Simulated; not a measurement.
# F2H9NOSi2 (built from SMILES F[SiH](F)[SiH3].N.O): search for a transition state

Wanted: the transition state of a ligand exchange through a proton shuttle (form Si1–N7, H6–O9, Si2–H8 and break Si1–Si2, H6–N7, H8–O9). The guess is relaxed with those distances held, a saddle search follows, and vibrations and two downhill relaxations check it.

Program: an electronic-structure code, Gaussian basis. Level of theory: PBE0-D4, def2-SVP first, then def2-TZVP. These are calculated values, not measurements.

190 further runs of the same task are left out: 190 set aside as unsound or not needed.

## Step 1: The starting structure

The guess: 15 atoms, charge 0, spin multiplicity 1.

Atoms are counted from 1 here; the program's logs count them from 0.

Bond lengths: Si1–F3 1.645 Å, Si1–F4 1.626 Å, Si1–H5 1.454 Å, Si1–N7 1.836 Å, Si2–H10 1.476 Å, Si2–H11 1.471 Å, Si2–H12 1.473 Å, H6–N7 1.178 Å, N7–H13 1.011 Å, N7–H14 1.015 Å, O9–H15 0.959 Å. Angles: F3–Si1–F4 90.3°, F3–Si1–H5 91.9°, F3–Si1–N7 95.5°, F4–Si1–H5 149.9°, F4–Si1–N7 98.7°, H5–Si1–N7 111.0°, H10–Si2–H11 101.6°, H10–Si2–H12 104.4°, H11–Si2–H12 104.7°, Si1–N7–H6 104.7°, Si1–N7–H13 113.6°, Si1–N7–H14 111.0°, H6–N7–H13 108.0°, H6–N7–H14 111.0°, H13–N7–H14 108.5°.

Coordinates:

```mol
F2H9NOSi2
  3D, bonds by distance, orders not assigned

 15 11  0  0  0  0  0  0  0  0999 V2000
   -1.1417    0.1095   -0.5936 Si  0  0
    0.9583   -1.6137   -0.5656 Si  0  0
   -2.6481    0.7388   -0.7959 F   0  0
   -1.6085   -0.5776    0.8038 F   0  0
   -0.9319    0.0225   -2.0297 H   0  0
    0.3241    1.2739    0.9395 H   0  0
   -0.3987    1.6446    0.0868 N   0  0
    0.9755   -0.3957    0.7610 H   0  0
    1.1306    0.4913    1.6774 O   0  0
    1.9294   -2.4048    0.2146 H   0  0
    0.0308   -2.6570   -1.0290 H   0  0
    1.6998   -1.2081   -1.7724 H   0  0
    0.1517    2.1601   -0.5869 H   0  0
   -1.1137    2.2615    0.4587 H   0  0
    0.6425    0.1548    2.4312 H   0  0
  1  3  8  0
  1  4  8  0
  1  5  8  0
  1  7  8  0
  2 10  8  0
  2 11  8  0
  2 12  8  0
  6  7  8  0
  7 13  8  0
  7 14  8  0
  9 15  8  0
M  END
```

Distances that are to change: Si1–N7 1.84 Å, H6–O9 1.34 Å, Si2–H8 1.80 Å, Si1–Si2 2.72 Å, H6–N7 1.18 Å, H8–O9 1.28 Å.

## Step 2: Relaxing the guess with the reacting distances held

Contents of hold/in.yaml:

```yaml
crystal:
  periodic: [false, false, false]
  atoms:
    - {symbol: Si, position_ang: [-1.141700, 0.109500, -0.593600]}
    - {symbol: Si, position_ang: [0.958300, -1.613700, -0.565600]}
    - {symbol: F, position_ang: [-2.648100, 0.738800, -0.795900]}
    - {symbol: F, position_ang: [-1.608500, -0.577600, 0.803800]}
    - {symbol: H, position_ang: [-0.931900, 0.022500, -2.029700]}
    - {symbol: H, position_ang: [0.324100, 1.273900, 0.939500]}
    - {symbol: N, position_ang: [-0.398700, 1.644600, 0.086800]}
    - {symbol: H, position_ang: [0.975500, -0.395700, 0.761000]}
    - {symbol: O, position_ang: [1.130600, 0.491300, 1.677400]}
    - {symbol: H, position_ang: [1.929400, -2.404800, 0.214600]}
    - {symbol: H, position_ang: [0.030800, -2.657000, -1.029000]}
    - {symbol: H, position_ang: [1.699800, -1.208100, -1.772400]}
    - {symbol: H, position_ang: [0.151700, 2.160100, -0.586900]}
    - {symbol: H, position_ang: [-1.113700, 2.261500, 0.458700]}
    - {symbol: H, position_ang: [0.642500, 0.154800, 2.431200]}
basis:
  gaussian: {orbitals: def2-SVP}
hamiltonian: {xc: pbe0, dispersion: d4}
relax: {f_tol: 0.04, max_steps: 150, escape_saddle: false, constraints: [{distance: [0, 6]}, {distance: [5, 8]}, {distance: [1, 7]}, {distance: [0, 1]}, {distance: [5, 6]}, {distance: [7, 8]}]}
```

Started as:

```sh
$ dft run in.yaml --threads 4 --pin off --events-out ev --progress --plain --max-ram 46080MiB --backend cpu
```

Further steps of the session: Force constants to start from; Saddle search in the small basis; Saddle search in triple zeta; Checking the order of the point; Relaxing after a step of 0.30 Å one way along the mode; Relaxing after a step of 0.30 Å the other way along the mode.

Before running it: what results should come out? Wanted: imaginary mode; barrier from the start side; barrier from the end side; energy of the step; pairs that change; zero-point energy at the saddle.

The runs gave:

```
                       quantity                                                                                      value
                 imaginary mode                                                                                 1120i cm⁻¹
    barrier from the start side                                                                               148.3 kJ/mol
      barrier from the end side                                                                               191.7 kJ/mol
             energy of the step                                                                               -43.4 kJ/mol
              pairs that change  Si1–N7 tightened, Si2–H8 formed, H6–O9 formed, Si1–Si2 broken, H6–N7 broken, H8–O9 broken
zero-point energy at the saddle                                                                                   2.625 eV
```

What this shows: The point has a single imaginary mode (1120i cm⁻¹), as a transition state must. The two relaxations end on the structures that were planned. At PBE0-D4/def2-TZVP the electronic barrier is 148.3 kJ/mol, about 60 kT at 298 K, and the step runs 43.4 kJ/mol downhill. The barrier is thin enough for tunnelling; the leading (Wigner) term alone is a factor of 2.2 at 298 K. A step off the saddle overshot and began above it in energy, so the link to its end is likely but not proven. The ends are the nearest minima, not always the lowest complexes.

Cost: 198 of the runs behind this (inputs of 3 to 15 atoms) took 0.1 s to 3 min of wall time each (median 1.2 s), on 4 threads of AMD EPYC 7R13, plus one NVIDIA H100 GPU for 61 of the runs. For example: PBE0-D4/def2-TZVP relaxation (6 runs, 3 to 8 atoms), 0.5 to 13 s each on 4 threads, plus one NVIDIA H100 GPU for one of the runs; PBE0-D4/def2-SVP (5 runs, 15 atoms), 1.1 s to 3 min each on 4 threads; PBE0-D4/def2-TZVP vibrational analysis (9 runs, 3 to 15 atoms), 0.45 to 78 s each on 4 threads, plus one NVIDIA H100 GPU for 4 of the runs; PBE0-D4/def2-TZVP (2 runs, 15 atoms), 52 to 65 s each on one NVIDIA H100 GPU, with 4 threads. Each time covers all that its run computed. The hosts and some GPUs were shared, and the program was a development build.
